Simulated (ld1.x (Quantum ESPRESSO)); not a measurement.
**Pseudopotential generation for Pm: TM, PBE**

Task: generate the file, and judge it by its errors in other configurations, its logarithmic derivatives, its ghosts and its cutoff.

Program: ld1.x (Quantum ESPRESSO) 7.5. Reference atom: PBE, scalar-relativistic, spherical and spin-unpolarised. All values are calculated.

## 1. The atom and the settings

The settings as typed:

```
element                 : promethium (Pm, Z = 61)
type                    : norm-conserving Troullier–Martins (Kleinman–Bylander form)
frozen core             : [Xe]
valence charge          : 7
reference configuration : 4f5 5d0 6s2 6p0
partial waves           : 6p (bound, empty): rc 3.75 bohr; 5d (bound, empty): rc 2.65 bohr; 4f (bound): rc 1.55 bohr; 6s (bound): rc 3.75 bohr
local potential         : the s channel
core correction         : not asked for
```

An earlier all-electron run gives the scale for the radii.

All-electron outer shells of the reference configuration (PBE, scalar-relativistic, ld1.x):

```csv
shell,level (eV),outermost node (bohr),outermost maximum (bohr)
5s,-41.87,0.70,1.29
5p,-22.67,0.75,1.46
6s,-3.54,1.74,3.72
4f,-2.15,–,0.64
5d,-1.80,0.86,2.20
6p,-1.22,2.10,5.02
```

## 2. Generating the potential

Input file Pm.in:

```
 &input
   title='Pm', zed=61., rel=1, dft='PBE', iswitch=3,
   config='[Xe] 4f5 5d0 6s2 6p0',
   nld=4, rlderiv=4.05, eminld=-2.0, emaxld=5.0, deld=0.02
 /
 &inputp
   pseudotype=2, tm=.true., lloc=0,
   nlcc=.false.,
   file_pseudopw='Pm.UPF', file_wfcaegen='ae.wfc', file_wfcncgen='nc.wfc', file_beta='beta', file_chi='chi'
 /
4
6P  2  1   0.00   0.00  3.75  3.75  0.0
5D  3  2   0.00   0.00  2.65  2.65  0.0
4F  4  3   5.00   0.00  1.55  1.55  0.0
6S  1  0   2.00   0.00  3.75  3.75  0.0
 &test
   configts(1)='4f5 5d0 6s2 6p0'
 /
```

Launch:

```console
$ ld1.x < Pm.in > Pm.out
```

What the program wrote to Pm.out (without the banner and most projector matrices):

```text
     Program LD1 v.7.5
     --------------------------- All-electron run ----------------------------

     Pm
     scalar relativistic calculation

     atomic number is 61.00
     dft =PBE   lsd =0 sic =0 latt =0  beta=0.20 tr2=1.0E-14
     Exchange-correlation= PBE
                           (   1   4   3   4   0   0   0)
     mesh =1259 r(mesh) = 100.89962 a.u. xmin = -7.00 dx = 0.01250
     1 Ry =  13.60569312 eV, c = 137.03599908

     n l     nl                  e(Ry)          e(Ha)          e(eV)
     1 0     1S 1( 2.00)     -3309.2406     -1654.6203    -45024.5119
     2 0     2S 1( 2.00)      -538.0379      -269.0189     -7320.3782
     2 1     2P 1( 6.00)      -480.4554      -240.2277     -6536.9290
     3 0     3S 1( 2.00)      -117.3281       -58.6640     -1596.3299
     3 1     3P 1( 6.00)       -99.2502       -49.6251     -1350.3677
     4 0     4S 1( 2.00)       -23.3280       -11.6640      -317.3940
     4 1     4P 1( 6.00)       -17.3969        -8.6985      -236.6970
     3 2     3D 1(10.00)       -74.4846       -37.2423     -1013.4152
     5 0     5S 1( 2.00)        -3.0775        -1.5388       -41.8717
     5 1     5P 1( 6.00)        -1.6663        -0.8331       -22.6710
     4 2     4D 1(10.00)        -9.0225        -4.5113      -122.7576
     4 3     4F 1( 5.00)        -0.1582        -0.0791        -2.1523
     5 2     5D 1( 0.00)        -0.1325        -0.0662        -1.8027
     6 0     6S 1( 2.00)        -0.2603        -0.1302        -3.5419
     6 1     6P 1( 0.00)        -0.0897        -0.0448        -1.2198

     final scf error:  4.2E-15 reached in  32 iterations

     Etot =  -20041.139296 Ry,  -10020.569648 Ha, -272673.591101 eV

     Ekin =   21377.325812 Ry,   10688.662906 Ha,  290853.334783 eV
     Encl =  -48731.525912 Ry,  -24365.762956 Ha, -663026.186972 eV
     Eh   =    7770.315099 Ry,    3885.157549 Ha,  105720.522701 eV
     Exc  =    -457.254295 Ry,    -228.627147 Ha,   -6221.261614 eV

     normalization and overlap integrals

     s(1S/1S) =  1.000000  <r> =   0.0232  <r2> =    0.0007  r(max) =   0.0148
     s(2S/2S) =  1.000000  <r> =   0.0990  <r2> =    0.0116  r(max) =   0.0843
     s(2P/2P) =  1.000000  <r> =   0.0871  <r2> =    0.0093  r(max) =   0.0673
     s(3S/3S) =  1.000000  <r> =   0.2605  <r2> =    0.0775  r(max) =   0.2379
     s(3P/3P) =  1.000000  <r> =   0.2588  <r2> =    0.0776  r(max) =   0.2350
     s(4S/4S) =  1.000000  <r> =   0.5929  <r2> =    0.3966  r(max) =   0.5497
     s(4P/4P) =  1.000000  <r> =   0.6278  <r2> =    0.4481  r(max) =   0.5779
     s(3D/3D) =  1.000000  <r> =   0.2362  <r2> =    0.0657  r(max) =   0.1924
     s(5S/5S) =  1.000000  <r> =   1.4405  <r2> =    2.3351  r(max) =   1.2861
     s(5P/5P) =  1.000000  <r> =   1.6938  <r2> =    3.2647  r(max) =   1.4574
     s(4D/4D) =  1.000000  <r> =   0.6882  <r2> =    0.5498  r(max) =   0.6000
     s(4F/4F) =  1.000000  <r> =   1.0687  <r2> =    1.6306  r(max) =   0.6387
     s(5D/5D) =  1.000000  <r> =   3.3295  <r2> =   13.9176  r(max) =   2.2015
     s(6S/6S) =  1.000000  <r> =   4.3769  <r2> =   21.7639  r(max) =   3.7215
     s(6P/6P) =  1.000000  <r> =   6.1009  <r2> =   42.8032  r(max) =   5.0235

     ------------------------ End of All-electron run ------------------------

     --------------------- Generating NC pseudopotential ---------------------

      Generating local pot.: lloc=0, matching radius rcloc =   3.7500

      Wfc   6P  rcut= 3.721  Using Troullier-Martins method

      Wfc   5D  rcut= 2.622  Using Troullier-Martins method

      Wfc   4F  rcut= 1.551  Using Troullier-Martins method

     ------------------- End of pseudopotential generation -------------------

     [... the all-electron block is printed once more ...]


     Computing logarithmic derivative in   4.03657

       Warning: n=4, l=3 expected 0 nodes, found 1
       Setting wfc to zero for this iteration
       (This warning will only be printed once per wavefunction)

     Computing logarithmic derivative in   4.03657
     Computing the partial wave expansion
       no projector for channel:   0
     R is outside the sphere for l=    1 j= 0.00
     R is outside the sphere for l=    2 j= 0.00
     R is outside the sphere for l=    3 j= 0.00

     ---------------------- Testing the pseudopotential ----------------------

     Pm
     scalar relativistic calculation

     atomic number is 61.00   valence charge is  7.00
     dft =PBE   lsd =0 sic =0 latt =0  beta=0.20 tr2=1.0E-14
     mesh =1259 r(mesh) = 100.89962 xmin = -7.00 dx = 0.01250

     n l     nl             e AE (Ry)        e PS (Ry)    De AE-PS (Ry)
     4 3     4F   1( 5.00)       -0.15819       -0.15818       -0.00000
     3 2     5D   1( 0.00)       -0.13249       -0.13249       -0.00000
     1 0     6S   1( 2.00)       -0.26032       -0.26032        0.00000
     2 1     6P   1( 0.00)       -0.08965       -0.08965       -0.00000

     eps = 4.3E-16  iter = 24

     Etot =  -20041.139296 Ry,  -10020.569648 Ha, -272673.591101 eV
     Etotps =   -26.514206 Ry,     -13.257103 Ha,    -360.744145 eV

     Ekin =     103.751298 Ry,      51.875649 Ha,    1411.608324 eV
     Encl =     -40.875074 Ry,     -20.437537 Ha,    -556.133712 eV
     Ehrt =      27.071246 Ry,      13.535623 Ha,     368.323068 eV
     Ecxc =      -6.538855 Ry,      -3.269427 Ha,     -88.965653 eV
     Epseu=    -109.922821 Ry,     -54.961411 Ha,   -1495.576172 eV

     ---------------------- End of pseudopotential test ----------------------
```

Run time: 3.1 s. Hardware: 1 thread of Intel Xeon Platinum 8488C, shared host. This counts the later configuration tests of the new file too.

Partial waves on a coarse radial grid (AE all-electron, PS pseudo):

| r (bohr) | 6p AE | 6p PS | 6s AE | 6s PS |
| --- | --- | --- | --- | --- |
| 0.188 | -0.0695 | 0.0019 | -0.1031 | 0.0101 |
| 0.375 | 0.0666 | 0.0076 | 0.1078 | 0.0208 |
| 0.562 | 0.0909 | 0.0165 | 0.1123 | 0.0327 |
| 0.750 | -0.0069 | 0.0282 | -0.0644 | 0.0467 |
| 0.938 | -0.1074 | 0.0419 | -0.2032 | 0.0635 |
| 1.125 | -0.1658 | 0.0567 | -0.2467 | 0.0838 |
| 1.312 | -0.1806 | 0.0719 | -0.2127 | 0.1086 |
| 1.500 | -0.1618 | 0.0874 | -0.1308 | 0.1389 |
| 1.688 | -0.1211 | 0.1029 | -0.0273 | 0.1750 |
| 1.875 | -0.0684 | 0.1187 | 0.0794 | 0.2166 |
| 2.062 | -0.0105 | 0.1354 | 0.1796 | 0.2630 |
| 2.250 | 0.0484 | 0.1540 | 0.2684 | 0.3128 |
| 2.438 | 0.1053 | 0.1754 | 0.3432 | 0.3631 |
| 2.625 | 0.1583 | 0.2000 | 0.4037 | 0.4105 |
| 2.812 | 0.2068 | 0.2281 | 0.4510 | 0.4523 |
| 3.000 | 0.2508 | 0.2595 | 0.4868 | 0.4866 |
| 3.188 | 0.2899 | 0.2924 | 0.5122 | 0.5120 |
| 3.375 | 0.3242 | 0.3245 | 0.5288 | 0.5288 |
| 3.562 | 0.3538 | 0.3539 | 0.5378 | 0.5378 |
| 3.750 | 0.3792 | 0.3792 | 0.5404 | 0.5404 |
| 3.938 | 0.4003 | 0.4003 | 0.5373 | 0.5373 |
| 4.125 | 0.4171 | 0.4171 | 0.5295 | 0.5295 |
| 4.312 | 0.4301 | 0.4301 | 0.5177 | 0.5177 |
| 4.500 | 0.4395 | 0.4395 | 0.5027 | 0.5027 |
| 4.688 | 0.4456 | 0.4456 | 0.4851 | 0.4851 |
| 4.875 | 0.4487 | 0.4487 | 0.4657 | 0.4657 |

(Part 1 of 2 ends here.)
